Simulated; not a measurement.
# BeMoC4: what a guessed cell relaxes into

The task: take a trial cell of BeMoC4 to zero force and stress.

Method: DFT PBE, scalar-relativistic, plane waves, PAW.

### 1 Starting point

The structure is cubic, space group F-43m (No. 216). The conventional cell has a = 7.064 Å, b = 7.064 Å, c = 7.064 Å, α = 90.00°, β = 90.00°, γ = 90.00°. Around Be (site symmetry -43m) lie 12 C at 3.01 Å and 4 Mo at 3.06 Å. Mo (site symmetry -43m) is surrounded by 12 C at 2.89 Å and 4 Be at 3.06 Å. C (site symmetry 3m) is surrounded by 3 C at 1.92 Å.

Structure file:

```
Be Mo C
1.0
     0.00000    3.53186    3.53186
     3.53186    0.00000    3.53186
     3.53186    3.53186    0.00000
Be Mo C
1 1 4
Direct
  0.25000 0.25000 0.25000
  0.00000 0.00000 0.00000
  0.65402 0.65402 0.65402
  0.65402 0.65402 0.03793
  0.65402 0.03793 0.65402
  0.03793 0.65402 0.65402
```

The cell is invented: random cell by space group and Wyckoff sites (F-43m, No. 216). The dimensions are guesses.

### 2 A first look at the guess

Contents of input.yaml:

```yaml
crystal:
  lattice:
    - [0.0, 3.53186374, 3.53186374]
    - [3.53186374, 0.0, 3.53186374]
    - [3.53186374, 3.53186374, 0.0]
  atoms:
    - { symbol: Be, position: [0.25, 0.25, 0.25] }
    - { symbol: Mo, position: [0.0, 0.0, 0.0] }
    - { symbol: C, position: [0.65402227, 0.65402227, 0.65402227] }
    - { symbol: C, position: [0.65402227, 0.65402227, 0.0379332] }
    - { symbol: C, position: [0.65402227, 0.0379332, 0.65402227] }
    - { symbol: C, position: [0.0379332, 0.65402227, 0.65402227] }
basis:
  ecutwfc: 420
kpoints:
  mp_grid: { grid: [4, 4, 4] }
hamiltonian:
  xc: pbe
scf:
  occupations: { method: gaussian, width: 0.1 }
  lower_state_search: "off"
output:
  forces: true
  stress: true
  eigenvalues: true
```

Started as:

```
$ dft run input.yaml --threads 1 --pin off --max-ram 2560MiB --backend cpu --events-out ev --progress --plain --runs-dir out
```

What it wrote (excerpt; [...] marks lines left out):

```text
[...]
SCF converged after 7 iterations
Free energy (F): -6033.406817 eV
[...]
E sigma→0 (E₀):  -6033.387063 eV
Entropy (-TS):   -0.039509 eV (-6.585 meV/atom)
Fermi energy:    5.940866 eV
[...]
--- Forces (eV/Å), atoms counted from 1 ---
  atom   1  Be    -0.00000000     0.00000000     0.00000000
  atom   2  Mo     0.00000000    -0.00000000     0.00000000
  atom   3  C      1.68789162     1.68789162     1.68789162
  atom   4  C     -1.68789162    -1.68789162     1.68789162
  atom   5  C     -1.68789162     1.68789162    -1.68789162
  atom   6  C      1.68789162    -1.68789162    -1.68789162
[...]
--- Stress (GPa, compression-positive) ---
      -32.625420       0.000000       0.000000
        0.000000     -32.625420      -0.000000
        0.000000      -0.000000     -32.625420
  P = ⅓ Tr σ = -32.6254 GPa (-326.254 kbar)
--- Band table (eV; the first three rows and the last of 8) ---
  k-point 0: bands = ["-55.5216", "-29.5212", "-29.5212", "-29.5212", "-9.1731", "-1.7379", "-1.7379", "-1.7379", "0.4740", "3.2296", "3.2296", "3.2296", "3.3915", "3.3915", "6.1315", "6.1315", "6.1315", "6.3925", "7.6019", "7.6019", "9.7191", "9.7191"]
[...]
```

Run time: 0.9 s. Hardware: 1 thread of Intel Xeon 6975P-C (Granite Rapids), shared host; peak memory 0.36 GiB.

From the probe: pressure -32.6 GPa, largest force 2.92 eV/Å, gap on this mesh none (metal). A cheap, loose relaxation comes first.

### 3 Coarse relaxation

Changes to input.yaml since step 2:

```diff
@@ -25 +25,6 @@
   eigenvalues: true
+relax:
+  adjacent_minimum: "off"
+  f_tol: 0.04
+  max_steps: 70
+  cell: { stress_tol: 0.4 }
```

Started as:

```
$ dft run input.yaml --threads 1 --pin off --max-ram 2560MiB --backend cpu --events-out ev --progress --plain --runs-dir out
```

What it wrote:

```text
Warning: RAYON_NUM_THREADS=1 ignored (pool sized by the plan → 1); use --threads N
Engine: dft, x86_64-unknown-linux-gnu
Pseudopotentials: kind: paw
Pseudopotential: Be, paw, valence charge 2, recommended cutoff 420 eV (normal), Be.paw
Pseudopotential: Mo, paw, valence charge 14, recommended cutoff 420 eV (normal), Mo.paw
Pseudopotential: C, paw, valence charge 4, recommended cutoff 420 eV (normal), C.paw
Functional definition: PBE
  parameter kappa = 0.804
  parameter beta = 0.06672455060314922
  exchange = pbe_x(kappa = kappa, mu = beta*pi^2/3)
  correlation = pbe_c(beta = beta)
Crystal: 6 atoms, lattice volume = 88.113 Å³
Basis set: ecut = 420 eV, 1759 PW (Γ), exchange–correlation on 72×72×72 points (8 copies of the dense FFT grid, shifted against one another)
Bands: 22, of which v1, the nominal top of the filled ones, is band 16 counted from 1 (15 counted from 0)
Symmetry: 24 space group operations
Space group: F-43m (ITA 216), of the structure as read, at distance tolerance 4.4e-5 Å
k-points: 8 of 64 (time reversal used)
Non-local potential: Be, projectors of the file, l = 0: 2, l = 1: 2, l = 2: 1
Non-local potential: Mo, projectors of the file, l = 0: 3, l = 1: 2, l = 2: 2, l = 3: 1
Non-local potential: C, projectors of the file, l = 0: 2, l = 1: 2, l = 2: 1
PAW form: soft (Blöchl's): semilocal exchange-correlation on the pseudo side does not see the compensation charge
PAW one-centre angular grid: Be, 110 points (default); XC on 64 Gauss nodes
PAW one-centre angular grid: Mo, 590 points (default); XC on 64 Gauss nodes
PAW one-centre angular grid: C, 110 points (default); XC on 64 Gauss nodes
Initial density: superposition of atomic densities (neutral atoms: chi_scale 0, normalization atom), corrected by the library's trained network
Initial wavefunctions: pseudopotential atomic-orbital guess
Functional: x = pbe(κ = 0.804, μ = 0.2195149727645171), c = pbe(β = 0.06672455060314922)
SCF iter   1: F=—  HF=-6033.483277 eV  |F-HF|=—  |Δ(HF+E_count)|=         —  Δρ=1.96e-2  dr2=8.58e-1  ethr=1.77e-3  ⟨swp⟩=5.5  Hψ=794  notcnv=0
preconditioner: auto → Kerker (q_TF=auto, 2.304 Å⁻¹)  [metal: Δε(μ)=0.046 eV  Ē_g=6.356 eV  σ=0.100 eV  W_gap=0.26  n_scr=14 (ndim 8)  ℏωp=19.4 eV  f_vac=0.000  D(μ)=6.95/eV (n_scr^D=64)]
SCF iter   2: F=—  HF=-6033.422815 eV  |F-HF|=—  |Δ(HF+E_count)|=   6.05e-2  Δρ=9.10e-3  dr2=1.95e-1  ethr=1.77e-3  ⟨swp⟩=1.0  Hψ=240  notcnv=0
SCF iter   3: F=—  HF=-6033.406706 eV  |F-HF|=—  |Δ(HF+E_count)|=   1.61e-2  Δρ=1.15e-3  dr2=1.08e-3  ethr=6.08e-4  ⟨swp⟩=1.4  Hψ=173  notcnv=0
SCF iter   4: F=—  HF=-6033.406843 eV  |F-HF|=—  |Δ(HF+E_count)|=   1.36e-4  Δρ=3.15e-4  dr2=2.30e-4  ethr=3.36e-6  ⟨swp⟩=2.9  Hψ=298  notcnv=0
SCF iter   5: F=—  HF=-6033.406829 eV  |F-HF|=—  |Δ(HF+E_count)|=   1.40e-5  Δρ=1.30e-4  dr2=2.94e-5  ethr=7.19e-7  ⟨swp⟩=1.8  Hψ=192  notcnv=0
SCF iter   6: F=—  HF=-6033.406817 eV  |F-HF|=—  |Δ(HF+E_count)|=   1.19e-5  Δρ=3.65e-5  dr2=2.28e-6  ethr=9.19e-8  ⟨swp⟩=1.0  Hψ=173  notcnv=0  defer=3
SCF iter   7: F=-6033.406817 eV  HF=-6033.406817 eV  |F-HF|=1.03e-8  |Δ(HF+E_count)|=   2.63e-7  Δρ=4.74e-6  dr2=2.85e-8  ethr=3.13e-10  ⟨swp⟩=6.1  Hψ=717  notcnv=0
SCF 1 converged in 7 iterations: F = -6033.406817 eV  dr2 = 2.85e-8
relax step   1: F+E_penalty+E_count = -6033.40681704 eV  Δ(F+E_penalty+E_count) = +0.000e0 eV  max|allowed force component| = 1.688e0 eV/Å  Δτ_max = 0.0000 Å  P = -32.625 GPa  Ω = 88.113 Å³  (7 SCF iters, dr2 threshold 1.00e-7 eV, accepted)
Crystal: 6 atoms, lattice volume = 75.854 Å³
Basis set: ecut = 420 eV, 1459 PW (Γ), exchange–correlation on 72×72×72 points (8 copies of the dense FFT grid, shifted against one another)
Initial density: handed on by an earlier stage of this run
Initial wavefunctions: those handed on with the density
iter 1 solved again at ethr=2.40e-3 eV; its pass at ethr=3.10e-3 eV (dr2=7.69e-1 eV) is discarded
SCF iter   1: F=—  HF=-6036.038171 eV  |F-HF|=—  |Δ(HF+E_count)|=         —  Δρ=2.12e-2  dr2=7.74e-1  ethr=2.40e-3  ⟨swp⟩=1.0  Hψ=1054  notcnv=0
preconditioner: auto → Kerker (q_TF=auto, 2.363 Å⁻¹)  [metal: Δε(μ)=0.042 eV  Ē_g=7.132 eV  σ=0.100 eV  W_gap=0.22  n_scr=14 (ndim 8)  ℏωp=20.9 eV  f_vac=0.000  D(μ)=5.63/eV (n_scr^D=58)]
SCF iter   2: F=—  HF=-6035.975706 eV  |F-HF|=—  |Δ(HF+E_count)|=   6.25e-2  Δρ=1.00e-2  dr2=1.85e-1  ethr=2.40e-3  ⟨swp⟩=1.0  Hψ=176  notcnv=0
preconditioner: auto → none  [insulator: Δε(μ)=0.182 eV  Ē_g=7.093 eV  σ=0.100 eV  W_gap=0.62  n_scr=14 (ndim 8)  ℏωp=20.9 eV  f_vac=0.000  D(μ)=5.93/eV (n_scr^D=64)  ε∞_Penn≈9.7]
SCF iter   3: F=—  HF=-6035.957191 eV  |F-HF|=—  |Δ(HF+E_count)|=   1.85e-2  Δρ=9.72e-4  dr2=1.21e-3  ethr=5.77e-4  ⟨swp⟩=1.4  Hψ=179  notcnv=0
SCF iter   4: F=—  HF=-6035.957163 eV  |F-HF|=—  |Δ(HF+E_count)|=   2.83e-5  Δρ=3.43e-4  dr2=7.05e-5  ethr=3.79e-6  ⟨swp⟩=2.0  Hψ=284  notcnv=0
SCF iter   5: F=—  HF=-6035.957176 eV  |F-HF|=—  |Δ(HF+E_count)|=   1.37e-5  Δρ=6.29e-5  dr2=1.95e-6  ethr=2.20e-7  ⟨swp⟩=2.0  Hψ=252  notcnv=0
SCF iter   6: F=-6035.957178 eV  HF=-6035.957178 eV  |F-HF|=4.42e-10  |Δ(HF+E_count)|=   1.63e-6  Δρ=1.68e-5  dr2=1.31e-7  ethr=1.87e-9  ⟨swp⟩=7.0  Hψ=856  notcnv=0
SCF 2 converged in 6 iterations: F = -6035.957178 eV  dr2 = 1.31e-7
relax step   2: F+E_penalty+E_count = -6035.95717809 eV  Δ(F+E_penalty+E_count) = -2.550e0 eV  max|allowed force component| = 1.329e0 eV/Å  Δτ_max = 0.0071 Å  P = -30.978 GPa  Ω = 75.854 Å³  energy of the carried Pulay correction = +1.470e-2 eV  (6 SCF iters, dr2 threshold 6.00e-7 eV, accepted)
Crystal: 6 atoms, lattice volume = 64.787 Å³
Basis set: ecut = 420 eV, 1243 PW (Γ), exchange–correlation on 72×72×72 points (8 copies of the dense FFT grid, shifted against one another)
SCF iter   1: F=—  HF=-6038.384481 eV  |F-HF|=—  |Δ(HF+E_count)|=         —  Δρ=3.96e-2  dr2=2.01e0  ethr=3.10e-3  ⟨swp⟩=8.0  Hψ=943  notcnv=0
preconditioner: auto → Kerker (q_TF=auto, 2.426 Å⁻¹)  [metal: Δε(μ)=0.030 eV  Ē_g=8.444 eV  σ=0.100 eV  W_gap=0.17  n_scr=14 (ndim 8)  ℏωp=22.6 eV  f_vac=0.000  D(μ)=5.83/eV (n_scr^D=64)]
SCF iter   2: F=—  HF=-6038.171027 eV  |F-HF|=—  |Δ(HF+E_count)|=   2.13e-1  Δρ=2.01e-2  dr2=5.48e-1  ethr=3.10e-3  ⟨swp⟩=1.0  Hψ=240  notcnv=0
preconditioner: auto → none  [insulator: Δε(μ)=0.122 eV  Ē_g=8.331 eV  σ=0.100 eV  W_gap=0.59  n_scr=14 (ndim 8)  ℏωp=22.6 eV  f_vac=0.000  D(μ)=4.70/eV (n_scr^D=58)  ε∞_Penn≈8.4]
SCF iter   3: F=—  HF=-6038.083163 eV  |F-HF|=—  |Δ(HF+E_count)|=   8.79e-2  Δρ=2.93e-3  dr2=8.47e-3  ethr=1.71e-3  ⟨swp⟩=2.6  Hψ=290  notcnv=0  defer=5
SCF iter   4: F=—  HF=-6038.081433 eV  |F-HF|=—  |Δ(HF+E_count)|=   1.73e-3  Δρ=6.15e-4  dr2=1.37e-4  ethr=2.65e-5  ⟨swp⟩=2.4  Hψ=303  notcnv=0  defer=6
SCF iter   5: F=—  HF=-6038.081548 eV  |F-HF|=—  |Δ(HF+E_count)|=   1.15e-4  Δρ=1.16e-4  dr2=3.23e-6  ethr=4.29e-7  ⟨swp⟩=2.2  Hψ=268  notcnv=0  defer=7
SCF iter   6: F=-6038.081554 eV  HF=-6038.081554 eV  |F-HF|=2.24e-8  |Δ(HF+E_count)|=   5.69e-6  Δρ=1.06e-5  dr2=2.18e-8  ethr=1.87e-9  ⟨swp⟩=10.1  Hψ=903  notcnv=0
SCF 3 converged in 6 iterations: F = -6038.081554 eV  dr2 = 2.18e-8
relax step   3: F+E_penalty+E_count = -6038.08155366 eV  Δ(F+E_penalty+E_count) = -2.124e0 eV  max|allowed force component| = 1.252e-1 eV/Å  Δτ_max = 0.0663 Å  P = -18.545 GPa  Ω = 64.787 Å³  energy of the carried Pulay correction = +3.000e-2 eV  (6 SCF iters, dr2 threshold 6.00e-7 eV, accepted)
[... 11 lines left out ...]
relax step   4: F+E_penalty+E_count = -6038.91966316 eV  Δ(F+E_penalty+E_count) = -8.381e-1 eV  max|allowed force component| = 2.266e-2 eV/Å  Δτ_max = 0.0604 Å  P = -4.491 GPa  Ω = 54.850 Å³  energy of the carried Pulay correction = +4.576e-2 eV  (6 SCF iters, dr2 threshold 6.00e-7 eV, accepted)
[... 12 lines left out ...]
relax step   5: F+E_penalty+E_count = -6038.94571262 eV  Δ(F+E_penalty+E_count) = -2.605e-2 eV  max|allowed force component| = 3.005e-2 eV/Å  Δτ_max = 0.0160 Å  P = +2.257 GPa  Ω = 52.314 Å³  energy of the carried Pulay correction = +5.013e-2 eV  (6 SCF iters, dr2 threshold 6.00e-7 eV, accepted)
[... 13 lines left out ...]
relax step   6: F+E_penalty+E_count = -6038.94914715 eV  Δ(F+E_penalty+E_count) = -3.435e-3 eV  max|allowed force component| = 3.145e-2 eV/Å  Δτ_max = 0.0018 Å  P = -0.167 GPa  Ω = 53.043 Å³  energy of the carried Pulay correction = +4.886e-2 eV  (6 SCF iters, dr2 threshold 6.00e-7 eV, accepted)
[... 12 lines left out ...]
relax step   7: F+E_penalty+E_count = -6038.93569388 eV  Δ(F+E_penalty+E_count) = +1.345e-2 eV  max|allowed force component| = 3.173e-2 eV/Å  Δτ_max = 0.0000 Å  P = -0.431 GPa  Ω = 53.043 Å³  stress off target by 4.31e-1 GPa  SCF on the basis re-selected at this cell (its energy is not comparable with the rows above)  (6 SCF iters)
[... 13 lines left out ...]
relax step   8: F+E_penalty+E_count = -6038.93607898 eV  Δ(F+E_penalty+E_count) = -3.851e-4 eV  max|allowed force component| = 7.656e-3 eV/Å  Δτ_max = 0.0017 Å  P = +0.013 GPa  Ω = 52.974 Å³  energy of the carried Pulay correction = +1.768e-4 eV  (6 SCF iters, dr2 threshold 4.64e-7 eV, accepted)
iter 1 solved again at ethr=7.24e-7 eV; its pass at ethr=3.10e-3 eV (dr2=2.32e-4 eV) is discarded
SCF iter   1: F=—  HF=-6038.935956 eV  |F-HF|=—  |Δ(HF+E_count)|=         —  Δρ=6.02e-6  dr2=3.70e-9  ethr=7.24e-7  ⟨swp⟩=2.9  Hψ=1244  notcnv=0
eigensolver tolerance schedule: the retry pair's looser diagonalisation over-reported the residual by 62558.76 of it (diagonalisation noise at an unbounded share of the residual, at the tolerance the schedule requests for it); recorded, not acted on — ethr = c·dr2/N_el stays at c = 1.0e-1
preconditioner: auto → none  [insulator: Δε(μ)=0.134 eV  Ē_g=9.392 eV  σ=0.100 eV  W_gap=0.56  n_scr=14 (ndim 8)  ℏωp=25.0 eV  f_vac=0.000  D(μ)=2.86/eV (n_scr^D=26)  ε∞_Penn≈8.1]
SCF iter   2: F=—  HF=-6038.935959 eV  |F-HF|=—  |Δ(HF+E_count)|=   3.02e-6  Δρ=3.01e-6  dr2=1.01e-9  ethr=1.16e-11  ⟨swp⟩=3.6  Hψ=441  notcnv=0
iter 3 did not close the SCF: its close was put off for the readings that it lacked (scf_convergence_deferred on its scf_iter line)
SCF iter   3: F=-6038.935959 eV  HF=-6038.935959 eV  |F-HF|=4.39e-10  |Δ(HF+E_count)|=   1.38e-9  Δρ=1.40e-6  dr2=1.57e-10  ethr=3.15e-12  ⟨swp⟩=2.2  Hψ=273  notcnv=0
iter 4 did not close the SCF: its close was put off for the readings that it lacked (scf_convergence_deferred on its scf_iter line)
SCF iter   4: F=-6038.935959 eV  HF=-6038.935959 eV  |F-HF|=3.64e-12  |Δ(HF+E_count)|=  4.74e-10  Δρ=1.20e-7  dr2=6.26e-12  ethr=1.00e-12  ⟨swp⟩=2.6  Hψ=278  notcnv=0
iter 5 did not close the SCF: its close was put off for the readings that it lacked (scf_convergence_deferred on its scf_iter line)
SCF iter   5: F=-6038.935959 eV  HF=-6038.935959 eV  |F-HF|=0.00e0  |Δ(HF+E_count)|=  3.64e-12  Δρ=4.80e-8  dr2=8.87e-13  ethr=1.00e-12  ⟨swp⟩=1.0  Hψ=176  notcnv=0
iter 6 did not close the SCF: its close was put off for the readings that it lacked (scf_convergence_deferred on its scf_iter line)
SCF iter   6: F=-6038.935959 eV  HF=-6038.935959 eV  |F-HF|=0.00e0  |Δ(HF+E_count)|=  1.82e-12  Δρ=1.32e-8  dr2=8.50e-14  ethr=1.00e-12  ⟨swp⟩=1.0  Hψ=176  notcnv=0
SCF iter   7: F=-6038.935959 eV  HF=-6038.935959 eV  |F-HF|=1.82e-12  |Δ(HF+E_count)|=    0.00e0  Δρ=5.03e-9  dr2=1.33e-14  ethr=1.00e-12  ⟨swp⟩=1.0  Hψ=384  notcnv=0
SCF 9 converged in 7 iterations: F = -6038.935959 eV  dr2 = 1.33e-14
relax step   9: F+E_penalty+E_count = -6038.93595915 eV  Δ(F+E_penalty+E_count) = +1.198e-4 eV  max|allowed force component| = 7.585e-3 eV/Å  Δτ_max = 0.0000 Å  P = +0.009 GPa  Ω = 52.974 Å³  stress off target by 9.12e-3 GPa  SCF on the basis re-selected at this cell (its energy is not comparable with the rows above)  (7 SCF iters)
basis re-selected at this cell: Δ(F+E_penalty+E_count) = +1.198e-4 eV, ΔP = -0.004 GPa vs the last step (what re-selecting the basis moved, of the pressure what is left beyond the Pulay correction that the steps carried, after the strain that the cell walked since its last selection, with what the two solves' SCF thresholds leave and, on support functions, any second-order correction that the steps lacked; it is no measure of the basis error at this ecutwfc). This SCF's stress stands 9.12e-3 GPa from its target on what of the cell is left free (relax.cell.stress_tol is 4.00e-1 GPa) and its largest allowed force component is 7.59e-3 eV/Å (relax.f_tol is 4.00e-2 eV/Å): within both
SCF converged after 7 iterations
Free energy (F): -6038.935959 eV
Harris-Foulkes:  -6038.935959 eV  (|F-HF|=1.82e-12)
Internal energy: -6038.921639 eV  (E = F + TS)
E sigma→0 (E₀):  -6038.928799 eV
Entropy (-TS):   -0.014320 eV (-2.387 meV/atom)
Fermi energy:    13.427546 eV
--- Per-component energies (eV) ---
  E_band       = -78.096704
  E_kinetic    = 803.325682
  E_local      = -1481.918475  (includes V_loc(G=0)·N_el)
  E_nonlocal   = 258.529174
  E_hartree    = 496.288359
  E_xc         = -392.095038
  E_vxc        = -483.699431  (∫ρ·V_xc dr)
  E_paw        = -3653.773445  (= ΣΔE_a)
  E_vpaw       = -166.910437  (= ΣTr[D̂ρ^β])
  E_aug_tail   = 0.000067  (compensation charges beyond the density's cutoff)
  E_ewald      = -2069.277962
  E_smearing   = -0.014320  (= −TS)
  E_closure    = 0.000000  (closes the sum)
  Σ components = -6038.935959   (vs F -6038.935959, Δ=0.00e0)
--- Forces (eV/Å), atoms counted from 1 ---
  atom   1  Be    -0.00000000     0.00000000     0.00000000
  atom   2  Mo     0.00000000    -0.00000000    -0.00000000
  atom   3  C     -0.00758530    -0.00758530    -0.00758530
  atom   4  C      0.00758530     0.00758530    -0.00758530
  atom   5  C      0.00758530    -0.00758530     0.00758530
  atom   6  C     -0.00758530     0.00758530     0.00758530
  max |Σ_I F_I| component: 5.60e-16 eV/Å
--- Stress (GPa, compression-positive) ---
        0.009118       0.000000       0.000000
        0.000000       0.009118       0.000000
        0.000000       0.000000       0.009118
  P = ⅓ Tr σ = 0.0091 GPa (0.091 kbar)
--- Band table (eV; the first three rows and the last of 8) ---
  k-point 0: bands = ["-48.2497", "-22.3803", "-22.3803", "-22.3803", "-7.8020", "2.7760", "2.7760", "2.7760", "3.8678", "7.8875", "7.8875", "9.4162", "9.4162", "9.4162", "13.4068", "13.4068", "13.4068", "14.9498", "16.1428", "16.1428", "18.2097", "18.2097"]
  k-point 1: bands = ["-48.2491", "-22.4005", "-22.3834", "-22.3834", "-7.6536", "1.5939", "2.8368", "2.8368", "5.3174", "7.5292", "7.5292", "9.4088", "10.1533", "10.1533", "12.0874", "13.3395", "13.3395", "15.5724", "15.5724", "16.0420", "18.1564", "18.2380"]
  k-point 2: bands = ["-48.2485", "-22.4206", "-22.3866", "-22.3866", "-7.5023", "1.0741", "2.8750", "2.8750", "5.6850", "7.5951", "7.5951", "9.8947", "10.0825", "10.0825", "12.0710", "13.9180", "13.9180", "14.9741", "15.1545", "15.1545", "17.5883", "17.5883"]
  k-point 7: bands = ["-48.2481", "-22.4137", "-22.4021", "-22.3954", "-7.4038", "1.4853", "1.8786", "2.6019", "6.7937", "7.3110", "8.0973", "9.6691", "9.7215", "12.0426", "12.2177", "13.5403", "13.6930", "13.7226", "14.2281", "15.4283", "17.2791", "18.0382"]
--- Relaxed structure (7 steps of the walk, 7 accepted, 2 SCFs on fresh bases) ---
  F+E_penalty+E_count = -6038.93595915 eV   max|allowed force component| = 7.585e-3 eV/Å   (the final SCF, on the basis selected at the relaxed cell)
  cell:  # Å, volume = 52.9741 Å³
    - [1.1467564356715958e-33, 2.9808797333721917, 2.9808797333721917]
    - [2.9808797333721917, -1.8962843304393418e-33, 2.9808797333721917]
    - [2.9808797333721917, 2.9808797333721917, -4.265632476114916e-33]
  atoms:
    - { symbol: Be, position: [0.24999999999999997, 0.24999999999999997, 0.24999999999999997] }
    - { symbol: Mo, position: [2.3776856788685746e-17, 2.3572205221826695e-17, 2.2272667772271708e-17] }
    - { symbol: C, position: [0.6540634063014159, 0.6540634063014159, 0.6540634063014159] }
    - { symbol: C, position: [0.6540634063014159, 0.6540634063014159, 0.03780978109575239] }
    - { symbol: C, position: [0.6540634063014159, 0.03780978109575239, 0.6540634063014159] }
    - { symbol: C, position: [0.03780978109575239, 0.6540634063014159, 0.6540634063014159] }
```

Run time: 7.7 s. Hardware: 1 thread of Intel Xeon 6975P-C (Granite Rapids), shared host; peak memory 0.41 GiB.

Step by step:

```csv
step,E - E(step 1) (eV/cell),largest force component (eV/Å),pressure (GPa),volume (Å³)
1,0.0000,1.6879,-32.63,88.11
2,-2.5504,1.3288,-30.98,75.85
3,-4.6747,0.1252,-18.55,64.79
4,-5.5128,0.0227,-4.49,54.85
5,-5.5389,0.0300,2.26,52.31
6,-5.5423,0.0314,-0.17,53.04
7,-5.5289,0.0317,-0.43,53.04
8,-5.5293,0.0077,0.01,52.97
9,-5.5291,0.0076,0.01,52.97
```

Step 1 is the start. Steps 7, 9 each repeat the geometry before them on a plane-wave basis chosen anew, so the energy can jump there without any move.

Lengths and angles in the start's conventional setting:

|  | before | after | change |
| --- | --- | --- | --- |
| a (Å) | 7.064 | 5.962 | -15.6 % |
| b (Å) | 7.064 | 5.962 | -15.6 % |
| c (Å) | 7.064 | 5.962 | -15.6 % |
| volume (Å³/atom) | 14.69 | 8.83 | -39.9 % |
| shortest distance (Å) | 1.918 | 1.618 | -15.6 % |
| space group (0.01 Å) | F-43m | F-43m | same |

Forces and stress were held to the start's 24 operations: a distortion of lower symmetry was not tested.

(Part 1 of 2 ends here.)
